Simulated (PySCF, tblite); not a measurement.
**C₅H₁₂AsBS: geometry, infrared bands and NMR shifts**

Wanted: the infrared bands and NMR shifts of C₅H₁₂AsBS (`C=C[BH2-][AsH2+]CC(C)=S`), by calculation.

Programs: tblite 0.8.0 and PySCF 2.14.0, with density-fitted response routines of our own. Each step states its level of theory. These are calculated values for one molecule in the gas phase, unless marked as measured. Atoms are numbered from 0 throughout.

### Step 1. Starting geometry

20 atoms, charge 0, multiplicity 1; geometry from: force field or distance geometry start.

Bonds of the start (Å): C0–C1 1.32, C1–B2 1.56, B2–As3 2.07, As3–C4 1.96, C4–C5 1.50, C5–C6 1.49, C5–S7 1.41, C0–H8 1.07, C0–H9 1.09, C1–H10 1.11, B2–H11 1.20, B2–H12 1.20, As3–H13 1.56, As3–H14 1.57, C4–H15 1.10, C4–H16 1.12, C6–H17 1.10, C6–H18 1.14, C6–H19 1.10.

### Step 2. Optimising the geometry with GFN2-xTB

What the job is given:

```
{"job": {"kind": "relax", "xc": "GFN2-xTB", "basis": "xTB"}, "charge": 0, "multiplicity": 1}
C      3.397700     0.982700    -0.001900
C      3.037400    -0.263700    -0.270100
B      1.701900    -0.578900    -1.009400
As     0.190100     0.026400     0.269800
C     -1.368900    -1.112600    -0.046200
C     -2.533500    -0.289400    -0.497600
C     -3.123300     0.800600     0.329600
S     -3.081200    -0.561400    -1.771700
H      2.756600     1.789400    -0.301800
H      4.329000     1.182200     0.528700
H      3.691500    -1.102800     0.046400
H      1.600700     0.040400    -2.037900
H      1.577000    -1.751200    -1.211800
H      0.675800    -0.172000     1.737000
H     -0.216300     1.524900     0.018000
H     -1.112000    -1.896800    -0.778200
H     -1.662000    -1.652600     0.889600
H     -2.303400     1.330200     0.826100
H     -3.755300     0.271400     1.112600
H     -3.806700     1.444000    -0.243900
```

The run is started by

```sh
$ OMP_NUM_THREADS=1 python probes_run.py task.json out
```

This one command runs all jobs of the session in turn.

Standard output:

```text
step      E/eV     max force
  0    -639.50448   17.267
  1    -640.59838    6.801
  2    -641.08211    3.930
  3    -641.38019    2.197
  4    -641.46769    0.894
  5    -641.59387    0.530
  6    -641.63637    0.652
  7    -641.66213    0.632
  8    -641.69076    0.296
  9    -641.70893    0.276
 10    -641.71826    0.313
 11    -641.72827    0.249
 12    -641.73784    0.267
 13    -641.74721    0.272
 14    -641.75487    0.268
 15    -641.76157    0.275
 16    -641.76741    0.174
 17    -641.77215    0.148
 18    -641.77634    0.150
 19    -641.78131    0.227
 20    -641.78691    0.220
 21    -641.79141    0.131
 22    -641.79446    0.124
 23    -641.79721    0.111
 24    -641.80076    0.163
 25    -641.80523    0.171
 26    -641.80961    0.154
 27    -641.81334    0.145
 28    -641.81723    0.159
 29    -641.82258    0.220
 30    -641.82868    0.212
 31    -641.83365    0.137
 32    -641.83717    0.112
 33    -641.83970    0.132
 34    -641.84201    0.121
 35    -641.84400    0.088
 36    -641.84547    0.078
 37    -641.84689    0.089
 38    -641.84889    0.104
 39    -641.85176    0.117
 40    -641.85514    0.149
 41    -641.85835    0.131
 42    -641.86134    0.122
 43    -641.86488    0.125
 44    -641.86991    0.169
 45    -641.87618    0.226
 46    -641.88117    0.304
 47    -641.88156    0.495
 48    -641.88835    0.158
 49    -641.89124    0.156
 50    -641.89679    0.156
 51    -641.90160    0.152
 52    -641.90716    0.149
 53    -641.91098    0.132
 54    -641.91351    0.123
 55    -641.91615    0.122
 56    -641.91850    0.093
 57    -641.92143    0.080
 58    -641.92248    0.078
 59    -641.92495    0.086
 60    -641.92642    0.084
 61    -641.92782    0.084
 62    -641.92891    0.091
 63    -641.93027    0.101
 64    -641.93184    0.081
 65    -641.93356    0.094
 66    -641.93520    0.097
 67    -641.93680    0.118
 68    -641.93856    0.147
 69    -641.94074    0.149
 70    -641.94305    0.101
 71    -641.94502    0.109
 72    -641.94651    0.088
 73    -641.94820    0.118
 74    -641.95050    0.140
 75    -641.95334    0.129
 76    -641.95609    0.153
 77    -641.95853    0.130
 78    -641.96090    0.101
 79    -641.96355    0.139
 80    -641.96609    0.156
 81    -641.96862    0.167
 82    -641.97100    0.124
 83    -641.97372    0.097
 84    -641.97608    0.122
 85    -641.97837    0.120
 86    -641.98012    0.104
 87    -641.98148    0.079
 88    -641.98232    0.077
 89    -641.98293    0.079
 90    -641.98355    0.076
 91    -641.98471    0.097
 92    -641.98607    0.110
 93    -641.98807    0.110
 94    -641.98988    0.099
 95    -641.99146    0.102
 96    -641.99298    0.116
 97    -641.99448    0.111
 98    -641.99637    0.107
 99    -641.99828    0.117
100    -641.99971    0.084
101    -642.00084    0.078
102    -642.00177    0.066
103    -642.00258    0.053
104    -642.00324    0.048
105    -642.00371    0.045
106    -642.00409    0.049
107    -642.00450    0.052
108    -642.00496    0.044
109    -642.00544    0.050
110    -642.00603    0.050
111    -642.00678    0.064
112    -642.00754    0.066
113    -642.00820    0.057
114    -642.00887    0.053
115    -642.00952    0.047
116    -642.01022    0.058
117    -642.01085    0.055
118    -642.01128    0.047
119    -642.01156    0.048
120    -642.01182    0.048
121    -642.01212    0.047
122    -642.01257    0.037
123    -642.01282    0.037
124    -642.01308    0.043
125    -642.01333    0.037
126    -642.01356    0.033
127    -642.01371    0.034
128    -642.01383    0.031
129    -642.01398    0.027
130    -642.01422    0.035
131    -642.01452    0.040
132    -642.01478    0.033
133    -642.01494    0.033
134    -642.01507    0.027
135    -642.01524    0.033
136    -642.01554    0.052
137    -642.01599    0.073
138    -642.01655    0.080
139    -642.01711    0.058
140    -642.01762    0.053
141    -642.01810    0.049
142    -642.01864    0.072
143    -642.01933    0.079
144    -642.02047    0.068
145    -642.02238    0.103
146    -642.02439    0.122
147    -642.02611    0.096
148    -642.02716    0.079
149    -642.02764    0.048
150    -642.02800    0.081
151    -642.02847    0.064
152    -642.02919    0.043
153    -642.02960    0.037
154    -642.03007    0.056
155    -642.03061    0.063
156    -642.03128    0.053
157    -642.03184    0.048
158    -642.03230    0.043
159    -642.03272    0.037
160    -642.03313    0.042
161    -642.03352    0.050
162    -642.03388    0.056
163    -642.03423    0.056
164    -642.03460    0.048
165    -642.03491    0.045
166    -642.03516    0.028
167    -642.03534    0.023
168    -642.03548    0.025
169    -642.03560    0.027
170    -642.03580    0.026
171    -642.03604    0.035
172    -642.03630    0.038
173    -642.03656    0.041
174    -642.03684    0.039
175    -642.03715    0.038
176    -642.03747    0.041
177    -642.03781    0.048
178    -642.03809    0.045
179    -642.03843    0.042
180    -642.03883    0.050
181    -642.03942    0.047
182    -642.04012    0.056
183    -642.04097    0.066
184    -642.04196    0.071
185    -642.04333    0.083
186    -642.04409    0.135
187    -642.04545    0.140
188    -642.04751    0.084
189    -642.04926    0.100
190    -642.05093    0.123
191    -642.05314    0.134
192    -642.05443    0.116
193    -642.05594    0.137
194    -642.05578    0.211
195    -642.05869    0.068
196    -642.05964    0.080
197    -642.06077    0.058
198    -642.06204    0.087
199    -642.06263    0.113
200    -642.06345    0.077
201    -642.06425    0.056
202    -642.06472    0.072
203    -642.06517    0.058
204    -642.06554    0.038
205    -642.06574    0.040
206    -642.06606    0.038
207    -642.06637    0.042
208    -642.06657    0.071
209    -642.06693    0.044
210    -642.06723    0.048
211    -642.06748    0.043
212    -642.06767    0.032
213    -642.06790    0.042
214    -642.06818    0.044
215    -642.06842    0.036
216    -642.06861    0.030
217    -642.06875    0.028
218    -642.06888    0.030
219    -642.06901    0.027
220    -642.06918    0.026
221    -642.06927    0.029
222    -642.06937    0.026
223    -642.06945    0.023
224    -642.06953    0.026
225    -642.06962    0.026
226    -642.06971    0.018
227    -642.06980    0.016
228    -642.06987    0.019
229    -642.06995    0.020
230    -642.07003    0.026
231    -642.07010    0.018
232    -642.07015    0.030
233    -642.07020    0.018
234    -642.07026    0.018
235    -642.07033    0.020
236    -642.07042    0.021
237    -642.07050    0.024
238    -642.07059    0.022
239    -642.07067    0.021
240    -642.07076    0.022
241    -642.07084    0.024
242    -642.07090    0.020
243    -642.07094    0.012
244    -642.07096    0.012
245    -642.07098    0.010
```

The steps of the relaxation: (not every step is listed)

```
step  energy from step 0 (eV)  largest force (eV/Å)
   0                   0.0000               17.2675
   1                  -1.0939                6.8007
   2                  -1.5776                3.9298
   3                  -1.8757                2.1966
   4                  -1.9632                0.8944
   5                  -2.0894                0.5295
   6                  -2.1319                0.6523
   7                  -2.1577                0.6318
   8                  -2.1863                0.2960
  31                  -2.3292                0.1371
  54                  -2.4090                0.1225
  77                  -2.4541                0.1302
 100                  -2.4952                0.0839
 123                  -2.5083                0.0374
 146                  -2.5199                0.1217
 169                  -2.5311                0.0270
 192                  -2.5500                0.1161
 215                  -2.5639                0.0362
 238                  -2.5661                0.0221
 240                  -2.5663                0.0220
 241                  -2.5664                0.0237
 242                  -2.5664                0.0203
 243                  -2.5665                0.0122
 244                  -2.5665                0.0124
 245                  -2.5665                0.0099
```

Close pairs (by a distance rule), those that changed most:

```
   bond  before (Å)  after (Å)  change (Å)
  C5–S7       1.413      1.630      +0.217
As3–H14       1.573      1.487      -0.086
As3–H13       1.558      1.492      -0.066
 C6–H18       1.137      1.092      -0.045
 B2–As3       2.071      2.111      +0.040
  C1–B2       1.559      1.587      +0.028
 As3–C4       1.956      1.981      +0.025
 C4–H16       1.119      1.095      -0.025
```

The next job starts from the end point, and lists it.

### Step 3. Harmonic vibrations with GFN2-xTB

What the job is given:

```
{"job": {"kind": "ir", "xc": "GFN2-xTB", "basis": "xTB"}, "charge": 0, "multiplicity": 1}
C      3.384781     0.981611    -0.079042
C      3.214652    -0.331682    -0.083269
B      1.844428    -1.115088    -0.244059
As     0.261746     0.260842    -0.481186
C     -1.448818    -0.707287    -0.732199
C     -2.572433     0.210131    -0.477426
C     -3.094838     0.254782     0.917678
S     -3.186152     1.153589    -1.656645
H      2.534156     1.657525    -0.195347
H      4.348082     1.456119     0.035687
H      4.105292    -0.941773     0.036094
H      1.741169    -1.773108    -1.236206
H      1.476738    -1.701883     0.732497
H     -0.143452     1.210085     0.596152
H      0.090331     1.280473    -1.549544
H     -1.437933    -1.069285    -1.764570
H     -1.438166    -1.561180    -0.047163
H     -2.268884     0.276528     1.635430
H     -3.677431    -0.648041     1.113769
H     -3.738417     1.118320     1.066616
```

Standard output:

```text
mode    cm-1     km/mol
  1      19.9      4.35
  2      43.9      3.36
  3      48.3      0.96
  4      80.2      0.85
  5     117.9      0.35
  6     126.4      2.91
  7     149.4      2.01
  8     175.5      6.13
  9     215.6      0.31
 10     295.7     13.72
 11     354.1      6.92
 12     357.8      1.40
 13     428.7      6.39
 14     445.6      4.32
 15     509.1     15.89
 16     573.1     86.55
 17     633.3      6.43
 18     709.8     63.52
 19     738.0      5.15
 20     770.5     21.01
 21     831.3     10.83
 22     847.3     27.45
 23     878.6      9.10
 24     911.8     30.13
 25     933.8    246.82
 26     978.8     12.91
 27     984.0     40.22
 28     995.2     63.78
 29    1030.4      7.81
 30    1039.7     29.58
 31    1061.5     51.10
 32    1137.9     94.03
 33    1166.7     28.07
 34    1218.5    143.93
 35    1268.3      2.59
 36    1280.5    115.98
 37    1380.0     28.34
 38    1409.5      1.96
 39    1413.6      6.33
 40    1448.9      5.19
 41    1459.6      2.01
 42    1677.3      1.95
 43    1978.3    483.74
 44    2014.8    394.78
 45    2365.3    145.67
 46    2394.4    129.23
 47    2902.3    154.54
 48    2916.6     10.68
 49    2932.2     11.35
 50    2942.7     24.36
 51    2979.5      4.37
 52    3013.0     67.41
 53    3048.4     10.14
 54    3071.6     79.16
```

The strongest bands and the atoms that carry them (share of the mass-weighted mode):

```
cm⁻¹  km/mol                                  atoms
 934   246.8  H12 23 %, H13 20 %, H14 19 %, B2 11 %
1218   143.9                       C5 61 %, C4 10 %
1280   116.0                      C5 62 %, H16 11 %
1978   483.7                               H13 98 %
2015   394.8                               H14 98 %
2365   145.7                     H12 80 %, H11 11 %
2394   129.2                     H11 82 %, H12 13 %
2902   154.5                                H8 90 %
```

### Step 4. Nuclear shieldings: PBE0/pcSseg-1

Settings changed since step 3:

```diff
@@ -1,2 +1,2 @@
-{"job": {"kind": "ir", "xc": "GFN2-xTB", "basis": "xTB"}, "charge": 0, "multiplicity": 1}
+{"job": {"kind": "nmr", "xc": "PBE0", "basis": "pcSseg-1"}, "charge": 0, "multiplicity": 1}
 C      3.384781     0.981611    -0.079042
```

Level: GIAO PBE0/pcSseg-1 NMR shielding, non-relativistic, gas phase.

Standard output:

```text
coarse grid: 74392 points
cycle   1  E = -2855.5153557939  dE = -8.950e-03  |g| = 9.063e-01  |ddm| = 4.085e+00
cycle   2  E = -2855.4239727387  dE =  9.138e-02  |g| = 1.011e+00  |ddm| = 1.677e+00
cycle   3  E = -2855.6057231774  dE = -1.818e-01  |g| = 2.996e-01  |ddm| = 1.269e+00
cycle   4  E = -2855.6281843260  dE = -2.246e-02  |g| = 9.839e-02  |ddm| = 4.090e-01
cycle   5  E = -2855.6304863290  dE = -2.302e-03  |g| = 2.102e-02  |ddm| = 1.236e-01
cycle   6  E = -2855.6305908826  dE = -1.046e-04  |g| = 7.271e-03  |ddm| = 2.406e-02
cycle   7  E = -2855.6306031872  dE = -1.230e-05  |g| = 2.207e-03  |ddm| = 7.805e-03
cycle   8  E = -2855.6306045327  dE = -1.345e-06  |g| = 3.581e-04  |ddm| = 2.586e-03
final grid: 156536 points
cycle   9  E = -2855.6305908132  dE = -5.567e-08  |g| = 6.152e-04  |ddm| = 2.882e-03
cycle  10  E = -2855.6305904836  dE =  3.296e-07  |g| = 1.244e-03  |ddm| = 2.161e-03
cycle  11  E = -2855.6305909230  dE = -4.395e-07  |g| = 1.112e-04  |ddm| = 1.471e-03
cycle  12  E = -2855.6305909265  dE = -3.446e-09  |g| = 1.624e-05  |ddm| = 1.297e-04
cycle  13  E = -2855.6305909265  dE = -5.548e-11  |g| = 8.703e-06  |ddm| = 2.325e-05
converged SCF energy = -2855.6305909265

GIAO shielding tensors (ppm)
atom      isotropic    diamagn.    paramagn.     s11        s22        s33       span
  0 C       61.726     257.208    -195.482    -45.682     89.505    141.355    187.037
  1 C       30.032     257.227    -227.195    -95.878     13.004    172.971    268.850
  2 B      119.914     187.887     -67.973     87.575    125.937    146.231     58.656
  3 As    1401.913    2882.073   -1480.160   1144.413   1359.669   1701.658    557.245
  4 C      141.307     252.594    -111.287    116.196    134.039    173.686     57.491
  5 C      -84.628     260.463    -345.091   -260.656   -140.254    147.026    407.682
  6 C      143.979     247.323    -103.344    118.264    131.265    182.409     64.144
  7 S     -493.772    1056.338   -1550.110  -1677.805   -382.532    579.021   2256.826
  8 H       26.987      35.110      -8.123     24.190     24.577     32.193      8.003
  9 H       26.420      27.643      -1.224     24.014     24.785     30.461      6.447
 10 H       24.818      27.562      -2.744     23.031     24.846     26.577      3.545
 11 H       28.537      30.461      -1.924     24.350     28.186     33.076      8.726
 12 H       28.628      30.741      -2.113     24.217     28.391     33.276      9.059
 13 H       27.261      33.263      -6.002     20.335     24.361     37.087     16.751
 14 H       27.129      32.300      -5.171     20.031     23.360     37.995     17.964
 15 H       28.001      32.143      -4.142     24.417     26.455     33.132      8.716
 16 H       28.025      33.121      -5.096     24.352     27.789     31.934      7.582
 17 H       28.381      30.825      -2.444     24.473     29.308     31.363      6.890
 18 H       28.702      26.901       1.801     25.340     27.456     33.309      7.969
 19 H       28.531      28.646      -0.114     25.029     27.926     32.639      7.609
```

It took 57 s on 1 thread of Arm Neoverse V2, shared host; peak memory 1.1 GiB.

Shifts follow as δ = σ(reference) − σ, with reference shieldings (ppm) from runs at the same level and on the same kind of geometry: 1H TMS 31.72, 13C TMS 186.9, 11B BF3·OEt2 100.1, 33S CS2 504, 75As AsH3 1989. The references are single molecules in the gas phase. Shifts against hydride references such as AlH4− lie on their own scale. Atoms listed in one row are averaged.

```
        atoms                            environment  σ (ppm)  δ (ppm)
           C5                    thiocarbonyl carbon    -84.6    271.6
           C1                              alkene CH     30.0    156.9
           C0                   terminal =CH2 carbon     61.7    125.2
           C4                   sp3 CH2 bonded to As    141.3     45.6
           C6                          methyl carbon    144.0     42.9
          H10               hydrogen on an alkene CH    24.82     6.90
           H9     hydrogen on a terminal =CH2 carbon    26.42     5.30
           H8     hydrogen on a terminal =CH2 carbon    26.99     4.73
     H13, H14  hydrogen on an arsenic bonded to C, B    27.19     4.52
     H15, H16    hydrogen on an sp3 CH2 bonded to As    28.01     3.70
H17, H18, H19            hydrogen on a methyl carbon    28.54     3.18
     H11, H12    hydrogen on a boron bonded to C, As    28.58     3.13
           B2             boron bonded to C, As, 2 H    119.9    -19.8
          As3            arsenic bonded to C, B, 2 H     1402      587
           S7                          thione sulfur     -494      998
```

The run also stored atomic charges by several schemes (e):

```
atoms  Mulliken    IAO  Hirshfeld  ESP fit
   C0     -0.23  -0.33      -0.13    -0.52
   C1     -0.35  -0.22      -0.11    -0.14
   B2      0.15  -0.41      -0.07    -0.07
  As3      0.00   0.72       0.40     0.42
   C4     -0.23  -0.44      -0.11    -0.35
   C5     -0.40  -0.02       0.05     0.22
   C6     -0.14  -0.43      -0.12    -0.42
   S7     -0.04  -0.10      -0.12    -0.23
```

Mayer bond orders: C0–C1 1.97, C1–B2 0.95, B2–As3 0.60, As3–C4 0.96, C4–C5 0.99, C5–C6 1.00, C5–S7 1.89.

### Step 5. Outcome

| quantity | value |
| --- | --- |
| strongest single infrared mode (GFN2-xTB) | 1978 cm⁻¹, 484 km/mol |
| zero-point energy (GFN2-xTB) | 92.5 kcal/mol |
| 13C shifts against TMS (PBE0/pcSseg-1) | 271.6, 156.9, 125.2, 45.6, 42.9 ppm |
| 1H shifts against TMS (PBE0/pcSseg-1, means over atoms taken as alike) | 6.90, 5.30, 4.73, 4.52, 3.70, 3.18, 3.13 ppm |
| 11B shifts against BF3·OEt2 (PBE0/pcSseg-1) | -19.8 ppm |
| 75As shifts against AsH3 (PBE0/pcSseg-1) | 587 ppm |
| 33S shifts against CS2 (PBE0/pcSseg-1) | 998 ppm |

**Reading.** Relaxing lowered the energy by 2.567 eV in 245 steps; the close pair that moved most is C5–S7, from 1.413 to 1.630 Å. No mode is imaginary among the 54: a minimum at this level. The strongest single mode, at 1978 cm⁻¹, moves mainly H13. Unscaled tight-binding wavenumbers are off by several per cent, some by more. Its intensities can rank the bands wrongly. C5 (thiocarbonyl carbon) lies farthest downfield among carbon, at 271.6 ppm; the small n→π* gap of C=S deshields it strongly. H10 (hydrogen on an alkene CH) lies farthest downfield among hydrogen, at 6.90 ppm; attached to an sp2 carbon and in the plane of the double bond. At PBE0/pcSseg-1: The widest tensor belongs to S7: span 2257 ppm, with a paramagnetic part of -1550 ppm. Spin-orbit coupling is left out, which matters for shieldings and couplings at and beside the heavy atoms.
